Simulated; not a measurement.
# VRhBr2: a trial structure relaxed

Aim: relax VRhBr2 from this start, layered alpha-NaFeO2 type (R-3m, No. 166), and see where it ends.


Method: DFT PBE, scalar-relativistic, plane waves, PAW.

1 further run of the same task is left out (it didn't finish).

**1. Starting point**

The structure is trigonal, space group R-3m (No. 166). Conventional cell: a = 3.797 Å, b = 3.797 Å, c = 20.041 Å, α = 90.00°, β = 90.00°, γ = 120.00°. V (site symmetry -3m) has 6 Br at 3.13 Å in its first shell of neighbours. Around Rh (site symmetry -3m) lie 6 Br at 2.46 Å. Around Br (site symmetry 3m) lie 3 Rh at 2.46 Å and 3 V at 3.13 Å.

Coordinates:

```xyz
4
Lattice="1.8984 1.0960 6.6803 -1.8984 1.0960 6.6803 0.0000 -2.1921 6.6803" Properties=species:S:1:pos:R:3 pbc="T T T"
V     0.0000    0.0000    0.0000
Rh    0.0000    0.0000   10.0205
Br    0.0000    0.0000    4.4491
Br    0.0000    0.0000   15.5919
```

**2. A first look at the start**

Contents of input.yaml:

```yaml
crystal:
  lattice:
    - [1.89840063, 1.0960421147, 6.6803277696]
    - [-1.89840063, 1.0960421147, 6.6803277696]
    - [0.0, -2.1920842295, 6.6803277696]
  atoms:
    - { symbol: V, position: [0.0, 0.0, 0.0], spin: 2.0 }
    - { symbol: Rh, position: [0.5, 0.5, 0.5], spin: 1.0 }
    - { symbol: Br, position: [0.222, 0.222, 0.222] }
    - { symbol: Br, position: [0.778, 0.778, 0.778] }
basis:
  ecutwfc: 420
kpoints:
  mp_grid: { grid: [6, 6, 6] }
hamiltonian:
  xc: pbe
scf:
  occupations: { method: gaussian, width: 0.1 }
  lower_state_search: "off"
output:
  forces: true
  stress: true
  eigenvalues: true
  populations: true
magnetization:
  spin_polarized: true
```

Run with:

```sh
$ dft run input.yaml --threads 1 --pin off --max-ram 2560MiB --backend cpu --events-out ev --progress --plain --runs-dir out
```

What it wrote, shortened:

```text
[...]
SCF converged after 28 iterations
Magnetization: 3.9902 μB (23.9951 up, 20.0049 down)
Absolute magnetization: 4.0268 μB (∫|ρ↑−ρ↓|, with the PAW one-centre terms)
Spin contamination: 0.1456 ħ² per cell (⟨S²⟩ above its minimum at these occupations)
Per-site moments (μB) at R_I (Å): [(3.254276781643402, 1.2902495072917795), (0.14388926274229893, 1.01335465603619), (0.005025938849357841, 1.01335465603619), (0.0050259388493576465, 1.01335465603619)]
Free energy (F): -14878.385747 eV
[...]
E sigma→0 (E₀):  -14878.371830 eV
Entropy (-TS):   -0.027834 eV (-6.958 meV/atom)
Fermi energy:    11.136529 eV
[...]
--- Forces (eV/Å), atoms counted from 1 ---
  atom   1  V     -0.00000000    -0.00000000     0.00000000
  atom   2  Rh    -0.00000000     0.00000000    -0.00000000
  atom   3  Br    -0.00000000    -0.00000000     3.20735042
  atom   4  Br     0.00000000     0.00000000    -3.20735042
[...]
--- Stress (GPa, compression-positive) ---
       12.295251      -0.000000      -0.000000
       -0.000000      12.295251       0.000000
       -0.000000       0.000000       8.477090
  P = ⅓ Tr σ = 11.0225 GPa (110.225 kbar)
--- Band table (eV; the first three rows and the last of 64) ---
[...]
--- Löwdin populations: 4 sites ---
  site symbol       q [e]    m [muB]
     0      V     12.5599     3.7589
     1     Rh     17.0177     0.1484
     2     Br      7.0141    -0.0029
     3     Br      7.0141    -0.0029
  spilling = 0.008958 (of n_electrons = 44.000000)
```

It took 13 s on 1 thread of Intel Xeon Platinum 8488C (Sapphire Rapids), shared host; peak memory 0.49 GiB.

Per atom:

| atom | moment in the atom's sphere (μB) | Löwdin electrons |
| --- | --- | --- |
| V1 | 3.25 | 12.56 |
| Rh2 | 0.14 | 17.02 |
| Br3 | 0.01 | 7.01 |
| Br4 | 0.01 | 7.01 |

The Löwdin counts miss 0.39 of the 44 electrons, which the atomic orbitals do not span, so they are no charges.

Read-out: pressure 11.0 GPa, largest force 3.21 eV/Å, gap on this mesh none (metal). With stress or forces this large, a rough relaxation on a coarse mesh goes ahead of the careful one.

**3. Rough relaxation on the coarse mesh**

Changes to input.yaml since step 2:

```diff
@@ -6,4 +6,4 @@
   atoms:
-    - { symbol: V, position: [0.0, 0.0, 0.0], spin: 2.0 }
-    - { symbol: Rh, position: [0.5, 0.5, 0.5], spin: 1.0 }
+    - { symbol: V, position: [0.0, 0.0, 0.0], spin: 3.58 }
+    - { symbol: Rh, position: [0.5, 0.5, 0.5], spin: 0.16 }
     - { symbol: Br, position: [0.222, 0.222, 0.222] }
@@ -26 +26,6 @@
   spin_polarized: true
+relax:
+  adjacent_minimum: "off"
+  f_tol: 0.04
+  max_steps: 70
+  cell: { stress_tol: 0.4 }
```

Run with:

```sh
$ dft run input.yaml --threads 1 --pin off --max-ram 2560MiB --backend cpu --events-out ev --progress --plain --runs-dir out
```

What it wrote:

```text
Warning: RAYON_NUM_THREADS=1 ignored (pool sized by the plan → 1); use --threads N
basis.fft_grid_basis auto: the FFT boxes are laid along the combinations [[1, 0, -1], [0, 1, -1], [0, 0, 1]] of the cell's own vectors, 3.797, 3.797 and 7.031 Å long. The dense box has 27×27×48 points. Along the cell's own vectors, as sized, it would have 48×48×48, 3.16 times as many. Of the 12 symmetry operations that the crystal satisfies within crystal.symmetry.tolerance (time reversal apart; of a slab, those that keep its plane) the dense box along the cell's own vectors carries 12, and the one as laid loses 8 of those. basis.fft_grid_basis: typed keeps the cell's own vectors: state it where this run's energies or levels are differenced outside the engine with another run's, or held beside a run that keeps those vectors.
Engine: dft, x86_64-unknown-linux-gnu
Pseudopotentials: kind: paw
Pseudopotential: V, paw, valence charge 13, recommended cutoff 420 eV (normal), V.paw
Pseudopotential: Rh, paw, valence charge 17, recommended cutoff 420 eV (normal), Rh.paw
Pseudopotential: Br, paw, valence charge 7, recommended cutoff 420 eV (normal), Br.paw
Functional definition: PBE
  parameter kappa = 0.804
  parameter beta = 0.06672455060314922
  exchange = pbe_x(kappa = kappa, mu = beta*pi^2/3)
  correlation = pbe_c(beta = beta)
Crystal: 4 atoms, lattice volume = 83.400 Å³
Basis set: ecut = 420 eV, 1649 PW (Γ), FFT grids on a1−a3, a2−a3, a3, exchange–correlation on 54×54×96 points (8 copies of the dense FFT grid, shifted against one another)
Bands: 29, of which v1, the nominal top of the filled ones, is band 22 counted from 1 (21 counted from 0)
Symmetry: 12 space group operations
Space group: R-3m (ITA 166), of the structure as read, at distance tolerance 4.4e-5 Å
Magnetic group: BNS 166.97 (UNI 1327), of the structure as read, at distance tolerance 4.4e-5 Å
k-points: 32 of 216
Non-local potential: V, projectors of the file, l = 0: 3, l = 1: 2, l = 2: 3, l = 3: 1
Non-local potential: Rh, projectors of the file, l = 0: 3, l = 1: 2, l = 2: 2, l = 3: 1
Non-local potential: Br, projectors of the file, l = 0: 2, l = 1: 2, l = 2: 2
PAW form: soft (Blöchl's): semilocal exchange-correlation on the pseudo side does not see the compensation charge
PAW one-centre angular grid: V, 590 points (default); XC on 64 Gauss nodes
PAW one-centre angular grid: Rh, 590 points (default); XC on 64 Gauss nodes
PAW one-centre angular grid: Br, 110 points (default); XC on 64 Gauss nodes
Initial density: superposition of atomic densities (chi_scale 0.1, normalization cell, long waves kept (reshape's long-wave potential 0.30 eV rms))
Starting moments: Σ|m| = 3.74 μB on 2 of 4 sites
Initial wavefunctions: pseudopotential atomic-orbital guess
Functional: x = pbe(κ = 0.804, μ = 0.2195149727645171), c = pbe(β = 0.06672455060314922)
SCF iter   1: F=—  HF=-14910.181296 eV  |F-HF|=—  |Δ(HF+E_count)|=         —  Δρ=3.81e-1 (↑1.94e-1 ↓3.81e-1)  dr2=6.57e2  dr2_m=8.96e0  M=0.577 μB ∫|m|=0.613 μB  β_m=0.30  ethr=3.10e-3  ⟨swp⟩=6.0  Hψ=7360  notcnv=0
preconditioner: auto → Kerker (q_TF=auto, 2.452 Å⁻¹)  [metal: Δε(μ)=0.012 eV  Ē_g=7.688 eV  σ=0.100 eV  W_gap=0.07  n_scr=22 (ndim 8)  ℏωp=21.5 eV  f_vac=0.000  D(μ)=5.44/eV (n_scr^D=48)]
spin=Collinear: Kerker preconditioning applied to the charge; magnetization (m = ρ↑ − ρ↓) channel mixes plain (no charge-response kernel on spin).
SCF iter   2: F=—  HF=-14895.100304 eV  |F-HF|=—  |Δ(HF+E_count)|=    1.51e1  Δρ=2.21e-1 (↑2.21e-1 ↓1.10e-1)  dr2=1.16e2  dr2_m=4.34e0  M=0.655 μB ∫|m|=0.687 μB  β_m=0.30  ethr=3.10e-3  ⟨swp⟩=5.5  Hψ=5865  notcnv=0  defer=81
SCF iter   3: F=—  HF=-14881.374056 eV  |F-HF|=—  |Δ(HF+E_count)|=    1.37e1  Δρ=1.08e-1 (↑1.08e-1 ↓7.19e-2)  dr2=3.61e1  dr2_m=6.02e-1  M=1.493 μB ∫|m|=1.690 μB  β_m=0.30  ethr=3.10e-3  ⟨swp⟩=3.6  Hψ=4451  notcnv=0  defer=97
SCF iter   4: F=—  HF=-14898.529576 eV  |F-HF|=—  |Δ(HF+E_count)|=    1.72e1  Δρ=3.16e-1 (↑2.38e-1 ↓3.16e-1)  dr2=5.92e2  dr2_m=1.59e0  M=0.450 μB ∫|m|=0.456 μB  β_m=0.30  ethr=3.10e-3  ⟨swp⟩=3.8  Hψ=5095  notcnv=0  defer=64
SCF iter   5: F=—  HF=-14877.952298 eV  |F-HF|=—  |Δ(HF+E_count)|=    2.06e1  Δρ=8.88e-2 (↑8.88e-2 ↓4.92e-2)  dr2=1.18e1  dr2_m=2.37e0  M=3.367 μB ∫|m|=3.367 μB  β_m=1.00  ethr=3.10e-3  ⟨swp⟩=3.2  Hψ=4433  notcnv=0  defer=83
SCF iter   6: F=—  HF=-14878.188882 eV  |F-HF|=—  |Δ(HF+E_count)|=   2.37e-1  Δρ=6.98e-2 (↑6.98e-2 ↓2.74e-2)  dr2=9.54e0  dr2_m=1.04e0  M=4.632 μB ∫|m|=4.635 μB  β_m=1.00  ethr=3.10e-3  ⟨swp⟩=2.7  Hψ=2810  notcnv=0  defer=57
SCF iter   7: F=—  HF=-14879.710027 eV  |F-HF|=—  |Δ(HF+E_count)|=    1.52e0  Δρ=1.39e-1 (↑1.39e-1 ↓5.22e-2)  dr2=4.02e1  dr2_m=4.15e0  M=1.869 μB ∫|m|=2.163 μB  β_m=0.30  ethr=3.10e-3  ⟨swp⟩=3.4  Hψ=4108  notcnv=0  defer=57
SCF iter   8: F=—  HF=-14878.102026 eV  |F-HF|=—  |Δ(HF+E_count)|=    1.61e0  Δρ=2.15e-2 (↑2.15e-2 ↓9.83e-3)  dr2=8.84e-1  dr2_m=1.06e-1  M=4.154 μB ∫|m|=4.169 μB  β_m=1.00  ethr=3.10e-3  ⟨swp⟩=3.0  Hψ=3283  notcnv=0  defer=52
SCF iter   9: F=—  HF=-14878.229325 eV  |F-HF|=—  |Δ(HF+E_count)|=   1.27e-1  Δρ=3.35e-2 (↑3.35e-2 ↓1.60e-2)  dr2=2.28e0  dr2_m=2.92e-1  M=3.299 μB ∫|m|=3.447 μB  β_m=0.30  ethr=2.01e-3  ⟨swp⟩=2.3  Hψ=2648  notcnv=0  defer=52
SCF iter  10: F=—  HF=-14878.281160 eV  |F-HF|=—  |Δ(HF+E_count)|=   5.18e-2  Δρ=1.31e-2 (↑1.31e-2 ↓6.27e-3)  dr2=4.39e-1  dr2_m=3.24e-2  M=4.136 μB ∫|m|=4.164 μB  β_m=1.00  ethr=2.01e-3  ⟨swp⟩=2.1  Hψ=2080  notcnv=0  defer=52
SCF iter  11: F=—  HF=-14878.316144 eV  |F-HF|=—  |Δ(HF+E_count)|=   3.50e-2  Δρ=5.06e-3 (↑4.41e-3 ↓5.06e-3)  dr2=1.48e-1  dr2_m=3.56e-4  M=4.105 μB ∫|m|=4.138 μB  β_m=1.00  ethr=9.98e-4  ⟨swp⟩=1.8  Hψ=2308  notcnv=0  defer=52
SCF iter  12: F=—  HF=-14878.354966 eV  |F-HF|=—  |Δ(HF+E_count)|=   3.88e-2  Δρ=2.79e-3 (↑1.61e-3 ↓2.79e-3)  dr2=1.43e-2  dr2_m=1.72e-3  M=4.023 μB ∫|m|=4.062 μB  β_m=0.30  ethr=3.36e-4  ⟨swp⟩=1.2  Hψ=1842  notcnv=0  defer=52
Mixer restart at iter 12: flushing history
spin-set hold released at iteration 12 (site moments contracting): the magnetisation degrees of freedom join the quasi-Newton model from the next iteration; the mixer history was flushed
SCF iter  13: F=—  HF=-14878.370678 eV  |F-HF|=—  |Δ(HF+E_count)|=   1.57e-2  Δρ=5.18e-3 (↑5.18e-3 ↓2.71e-3)  dr2=2.88e-2  dr2_m=9.65e-3  M=3.922 μB ∫|m|=3.969 μB  β_m=0.37  ethr=3.25e-5  ⟨swp⟩=1.0  Hψ=1834  notcnv=0  defer=52
SCF iter  14: F=—  HF=-14878.384355 eV  |F-HF|=—  |Δ(HF+E_count)|=   1.37e-2  Δρ=8.16e-3 (↑8.16e-3 ↓3.98e-3)  dr2=1.96e-1  dr2_m=8.86e-3  M=4.139 μB ∫|m|=4.172 μB  β_m=0.07  ethr=3.25e-5  ⟨swp⟩=2.1  Hψ=2406  notcnv=0  defer=52  recentre
SCF iter  15: F=—  HF=-14878.376367 eV  |F-HF|=—  |Δ(HF+E_count)|=   7.99e-3  Δρ=1.79e-3 (↑1.79e-3 ↓1.52e-3)  dr2=1.08e-3  dr2_m=1.74e-3  M=3.981 μB ∫|m|=4.023 μB  β_m=0.48  ethr=3.25e-5  ⟨swp⟩=2.0  Hψ=2121  notcnv=0  defer=51
SCF iter  16: F=—  HF=-14878.385105 eV  |F-HF|=—  |Δ(HF+E_count)|=   8.74e-3  Δρ=1.87e-3 (↑1.87e-3 ↓7.57e-4)  dr2=5.51e-3  dr2_m=9.16e-4  M=3.960 μB ∫|m|=4.002 μB  β_m=0.72  ethr=2.46e-6  ⟨swp⟩=2.0  Hψ=3371  notcnv=0  defer=50
SCF iter  17: F=—  HF=-14878.385733 eV  |F-HF|=—  |Δ(HF+E_count)|=   6.28e-4  Δρ=2.86e-4 (↑2.86e-4 ↓8.53e-5)  dr2=2.13e-4  dr2_m=1.46e-5  M=3.983 μB ∫|m|=4.022 μB  β_m=0.75  ethr=2.46e-6  ⟨swp⟩=2.5  Hψ=3026  notcnv=0  defer=50
SCF iter  18: F=—  HF=-14878.385742 eV  |F-HF|=—  |Δ(HF+E_count)|=   8.62e-6  Δρ=1.10e-4 (↑1.10e-4 ↓3.15e-5)  dr2=9.01e-6  dr2_m=2.35e-6  M=3.989 μB ∫|m|=4.028 μB  β_m=0.87  ethr=4.84e-7  ⟨swp⟩=1.0  Hψ=1833  notcnv=0  defer=50
SCF iter  19: F=—  HF=-14878.385747 eV  |F-HF|=—  |Δ(HF+E_count)|=   5.15e-6  Δρ=3.97e-5 (↑3.97e-5 ↓3.88e-5)  dr2=3.79e-6  dr2_m=3.53e-7  M=3.989 μB ∫|m|=4.028 μB  β_m=0.77  ethr=2.05e-8  ⟨swp⟩=2.0  Hψ=2949  notcnv=0  defer=50
SCF iter  20: F=—  HF=-14878.385746 eV  |F-HF|=—  |Δ(HF+E_count)|=   3.77e-7  Δρ=1.61e-5 (↑1.61e-5 ↓5.92e-6)  dr2=4.16e-7  dr2_m=6.76e-8  M=3.989 μB ∫|m|=4.028 μB  β_m=0.89  ethr=8.61e-9  ⟨swp⟩=2.6  Hψ=2837  notcnv=0  defer=50
SCF iter  21: F=—  HF=-14878.385747 eV  |F-HF|=—  |Δ(HF+E_count)|=   1.36e-7  Δρ=2.15e-5 (↑2.15e-5 ↓3.19e-6)  dr2=9.44e-7  dr2_m=7.93e-8  M=3.989 μB ∫|m|=4.028 μB  β_m=0.90  ethr=9.46e-10  ⟨swp⟩=1.9  Hψ=2023  notcnv=0  defer=50
SCF iter  22: F=—  HF=-14878.385747 eV  |F-HF|=—  |Δ(HF+E_count)|=   1.02e-8  Δρ=1.06e-5 (↑1.06e-5 ↓5.87e-6)  dr2=2.25e-7  dr2_m=2.95e-8  M=3.990 μB ∫|m|=4.029 μB  β_m=0.95  ethr=9.46e-10  ⟨swp⟩=1.3  Hψ=1836  notcnv=0  defer=50
iter 23 did not close the SCF: its close was put off until two iterations running show no level that it waits for move by more than its bar (scf_convergence_deferred on its scf_iter line)
SCF iter  23: F=-14878.385746 eV  HF=-14878.385747 eV  |F-HF|=7.62e-8  |Δ(HF+E_count)|=   1.28e-9  Δρ=6.16e-6 (↑6.16e-6 ↓3.28e-6)  dr2=8.41e-8  dr2_m=9.22e-9  M=3.990 μB ∫|m|=4.029 μB  β_m=0.97  ethr=2.27e-10  ⟨swp⟩=7.3  Hψ=6382  notcnv=0
iter 24 did not close the SCF: its close was put off until two iterations running show no level that it waits for move by more than its bar (scf_convergence_deferred on its scf_iter line)
SCF iter  24: F=-14878.385747 eV  HF=-14878.385747 eV  |F-HF|=1.89e-9  |Δ(HF+E_count)|=   1.23e-9  Δρ=1.40e-6 (↑1.40e-6 ↓1.95e-7)  dr2=2.28e-9  dr2_m=3.99e-10  M=3.990 μB ∫|m|=4.029 μB  β_m=0.99  ethr=1.91e-10  ⟨swp⟩=1.8  Hψ=4120  notcnv=0
SCF iter  25: F=-14878.385747 eV  HF=-14878.385747 eV  |F-HF|=3.16e-9  |Δ(HF+E_count)|=  1.29e-10  Δρ=1.07e-6 (↑1.07e-6 ↓6.24e-7)  dr2=3.38e-9  dr2_m=2.54e-10  M=3.990 μB ∫|m|=4.029 μB  ethr=5.17e-12  ⟨swp⟩=1.0  Hψ=4076  notcnv=0
SCF 1 converged in 25 iterations: F = -14878.385747 eV  dr2 = 3.38e-9
relax step   1: F+E_penalty+E_count = -14878.38574652 eV  Δ(F+E_penalty+E_count) = +0.000e0 eV  max|allowed force component| = 3.207e0 eV/Å  Δτ_max = 0.0000 Å  P = +11.023 GPa  Ω = 83.400 Å³  (25 SCF iters, dr2 threshold 1.00e-7 eV, accepted)
[... from here on, the SCF cycles and remarks between the steps are left out ...]
relax step   2: F+E_penalty+E_count = -14879.39308741 eV  Δ(F+E_penalty+E_count) = -1.007e0 eV  max|allowed force component| = 1.515e0 eV/Å  Δτ_max = 0.1977 Å  P = +1.128 GPa  Ω = 86.595 Å³  energy of the carried Pulay correction = -8.848e-4 eV  (16 SCF iters, dr2 threshold 4.00e-7 eV, accepted)
relax step   3: F+E_penalty+E_count = -14879.91055649 eV  Δ(F+E_penalty+E_count) = -5.175e-1 eV  max|allowed force component| = 1.031e0 eV/Å  Δτ_max = 0.1948 Å  P = +0.165 GPa  Ω = 82.643 Å³  energy of the carried Pulay correction = +2.144e-4 eV  (12 SCF iters, dr2 threshold 4.00e-7 eV, accepted)
relax step   4: F+E_penalty+E_count = -14880.18568798 eV  Δ(F+E_penalty+E_count) = -2.751e-1 eV  max|allowed force component| = 2.279e-1 eV/Å  Δτ_max = 0.1948 Å  P = +1.641 GPa  Ω = 79.196 Å³  energy of the carried Pulay correction = +1.217e-3 eV  (9 SCF iters, dr2 threshold 4.00e-7 eV, accepted)
relax step   5: F+E_penalty+E_count = -14880.25212226 eV  Δ(F+E_penalty+E_count) = -6.643e-2 eV  max|allowed force component| = 5.922e-2 eV/Å  Δτ_max = 0.0439 Å  P = +0.505 GPa  Ω = 80.279 Å³  energy of the carried Pulay correction = +8.975e-4 eV  (9 SCF iters, dr2 threshold 4.00e-7 eV, accepted)
relax step   6: F+E_penalty+E_count = -14880.30174281 eV  Δ(F+E_penalty+E_count) = -4.962e-2 eV  max|allowed force component| = 1.135e-1 eV/Å  Δτ_max = 0.0055 Å  P = -0.888 GPa  Ω = 81.109 Å³  energy of the carried Pulay correction = +6.555e-4 eV  (7 SCF iters, dr2 threshold 4.00e-7 eV, accepted)
relax step   7: F+E_penalty+E_count = -14880.31299004 eV  Δ(F+E_penalty+E_count) = -1.125e-2 eV  max|allowed force component| = 1.306e-1 eV/Å  Δτ_max = 0.0110 Å  P = -0.872 GPa  Ω = 79.937 Å³  energy of the carried Pulay correction = +9.979e-4 eV  (8 SCF iters, dr2 threshold 4.00e-7 eV, accepted)
relax step   8: F+E_penalty+E_count = -14880.32099750 eV  Δ(F+E_penalty+E_count) = -8.007e-3 eV  max|allowed force component| = 2.055e-2 eV/Å  Δτ_max = 0.0270 Å  P = +0.283 GPa  Ω = 78.866 Å³  energy of the carried Pulay correction = +1.315e-3 eV  (7 SCF iters, dr2 threshold 4.00e-7 eV, accepted)
relax step   9: F+E_penalty+E_count = -14880.32185110 eV  Δ(F+E_penalty+E_count) = -8.536e-4 eV  max|allowed force component| = 2.041e-2 eV/Å  Δτ_max = 0.0000 Å  P = +0.325 GPa  Ω = 78.866 Å³  stress off target by 3.86e-1 GPa  SCF on the basis re-selected at this cell (its energy is not comparable with the rows above)  (7 SCF iters)
basis re-selected at this cell: Δ(F+E_penalty+E_count) = -8.536e-4 eV, ΔP = +0.042 GPa vs the last step (what re-selecting the basis moved, of the pressure what is left beyond the Pulay correction that the steps carried, after the strain that the cell walked since its last selection, with what the two solves' SCF thresholds leave and, on support functions, any second-order correction that the steps lacked; it is no measure of the basis error at this ecutwfc). The dense FFT grid was sized anew with the basis: this SCF ran on 30×30×40 points, the steps before it on 27×27×48, so part of this shift can come from that change (see relax.cell in the input reference). This SCF's stress stands 3.86e-1 GPa from its target on what of the cell is left free (relax.cell.stress_tol is 4.00e-1 GPa) and its largest allowed force component is 2.04e-2 eV/Å (relax.f_tol is 4.00e-2 eV/Å): within both
SCF converged after 7 iterations
Magnetization: 4.0005 μB (24.0003 up, 19.9997 down)
Absolute magnetization: 4.0687 μB (∫|ρ↑−ρ↓|, with the PAW one-centre terms)
Spin contamination: 0.0262 ħ² per cell (⟨S²⟩ above its minimum at these occupations)
Per-site moments (μB) at R_I (Å): [(2.6132342561694695, 1.1188309836676846), (0.7912513527961037, 1.1278734824905445), (0.0295090374343458, 1.1188309836676846), (0.0295090374343457, 1.1188309836676849)]
Free energy (F): -14880.321851 eV
Harris-Foulkes:  -14880.321851 eV  (|F-HF|=4.18e-11)
Internal energy: -14880.306505 eV  (E = F + TS)
E sigma→0 (E₀):  -14880.314178 eV
Entropy (-TS):   -0.015346 eV (-3.837 meV/atom)
Fermi energy:    11.756640 eV
--- Per-component energies (eV) ---
  E_band       = -412.784792
  E_kinetic    = 1180.317098
  E_local      = -4005.043990  (includes V_loc(G=0)·N_el)
  E_nonlocal   = 465.380266
  E_hartree    = 1549.714863
  E_xc         = -877.539378
  E_vxc        = -646.281107  (∫ρ·V_xc dr)
  E_paw        = -9202.832968  (= ΣΔE_a)
  E_vpaw       = -506.588128  (= ΣTr[D̂ρ^β])
  E_aug_tail   = 0.001171  (compensation charges beyond the density's cutoff)
  E_ewald      = -3990.303567
  E_smearing   = -0.015346  (= −TS)
  E_closure    = -0.000000  (closes the sum)
  Σ components = -14880.321851   (vs F -14880.321851, Δ=0.00e0)
--- Forces (eV/Å), atoms counted from 1 ---
  atom   1  V      0.00000000     0.00000000     0.00000000
  atom   2  Rh    -0.00000000     0.00000000    -0.00000000
  atom   3  Br     0.00000000    -0.00000000     0.02041415
  atom   4  Br     0.00000000     0.00000000    -0.02041415
  max |Σ_I F_I| component: 2.31e-18 eV/Å
--- Stress (GPa, compression-positive) ---
        0.385618      -0.000000       0.000000
       -0.000000       0.385618       0.000000
        0.000000       0.000000       0.203115
  P = ⅓ Tr σ = 0.3248 GPa (3.248 kbar)
--- Band table (eV; the first three rows and the last of 64) ---
  k-point 0 ↑: bands = ["-65.7820", "-53.3112", "-33.8022", "-33.8022", "-33.7599", "-27.2338", "-27.2338", "-27.2088", "-6.0814", "-5.0318", "4.1626", "5.4975", "5.4975", "7.4755", "7.4755", "8.3372", "9.6001", "9.6001", "10.2730", "10.2730", "10.3395", "11.2476", "11.2476", "11.4453", "11.9993", "13.0749", "13.4946", "13.4946", "16.0005"]
[... 3 lines left out ...]
--- Relaxed structure (8 steps of the walk, 8 accepted, 1 SCFs on fresh bases) ---
  F+E_penalty+E_count = -14880.32185110 eV   max|allowed force component| = 2.041e-2 eV/Å   (the final SCF, on the basis selected at the relaxed cell)
  cell:  # Å, volume = 78.8657 Å³
    - [2.03807154002738, 1.1766811522488494, 5.480985764478476]
    - [-2.03807154002738, 1.1766811522488494, 5.480985764478476]
    - [-1.022475146355144e-32, -2.353362304538721, 5.480985764469668]
  atoms:
    - { symbol: V, position: [-6.491910036902859e-20, -6.49191003690262e-20, -6.491910037870279e-20] }
    - { symbol: Rh, position: [0.5000000000000001, 0.5000000000000001, 0.5] }
    - { symbol: Br, position: [0.25132479262215, 0.25132479262215, 0.25132479262215] }
    - { symbol: Br, position: [0.7486752073778503, 0.7486752073778503, 0.7486752073778501] }
--- Löwdin populations: 4 sites ---
  site symbol       q [e]    m [muB]
     0      V     12.4098     3.0843
     1     Rh     17.0873     0.8110
     2     Br      7.0991     0.0270
     3     Br      7.0991     0.0270
  spilling = 0.006927 (of n_electrons = 44.000000)
```

Wall time 64 s (1 thread of Intel Xeon Platinum 8488C (Sapphire Rapids), shared host); peak memory 0.51 GiB.

The steps of the relaxation:

| step | E - E(step 1) (eV/cell) | largest force component (eV/Å) | pressure (GPa) | volume (Å³) |
| --- | --- | --- | --- | --- |
| 1 | 0.0000 | 3.2073 | 11.02 | 83.40 |
| 2 | -1.0073 | 1.5151 | 1.13 | 86.59 |
| 3 | -1.5248 | 1.0308 | 0.16 | 82.64 |
| 4 | -1.7999 | 0.2279 | 1.64 | 79.20 |
| 5 | -1.8664 | 0.0592 | 0.51 | 80.28 |
| 6 | -1.9160 | 0.1135 | -0.89 | 81.11 |
| 7 | -1.9272 | 0.1306 | -0.87 | 79.94 |
| 8 | -1.9353 | 0.0205 | 0.28 | 78.87 |
| 9 | -1.9361 | 0.0204 | 0.32 | 78.87 |

Step 1 is the start. Step 9 repeats the geometry before it on a plane-wave basis chosen anew for that cell, so its energy need not be comparable with the rows above.

Lengths and angles in the start's conventional setting:

|  | before | after | change |
| --- | --- | --- | --- |
| a (Å) | 3.797 | 4.076 | +7.4 % |
| b (Å) | 3.797 | 4.076 | +7.4 % |
| c (Å) | 20.041 | 16.443 | -18.0 % |
| volume (Å³/atom) | 20.85 | 19.72 | -5.4 % |
| shortest distance (Å) | 2.457 | 2.712 | +10.4 % |
| space group (0.01 Å) | R-3m | R-3m | same |

The run keeps the 12 symmetry operations of the start, so it could not have lowered the symmetry.

Site by site:

| atom | moment in the atom's sphere (μB) | Löwdin electrons |
| --- | --- | --- |
| V1 | 2.61 | 12.41 |
| Rh2 | 0.79 | 17.09 |
| Br3 | 0.03 | 7.10 |
| Br4 | 0.03 | 7.10 |

The Löwdin counts miss 0.30 of the 44 electrons, which the atomic orbitals do not span, so they are no charges.

(Part 1 of 2 ends here.)
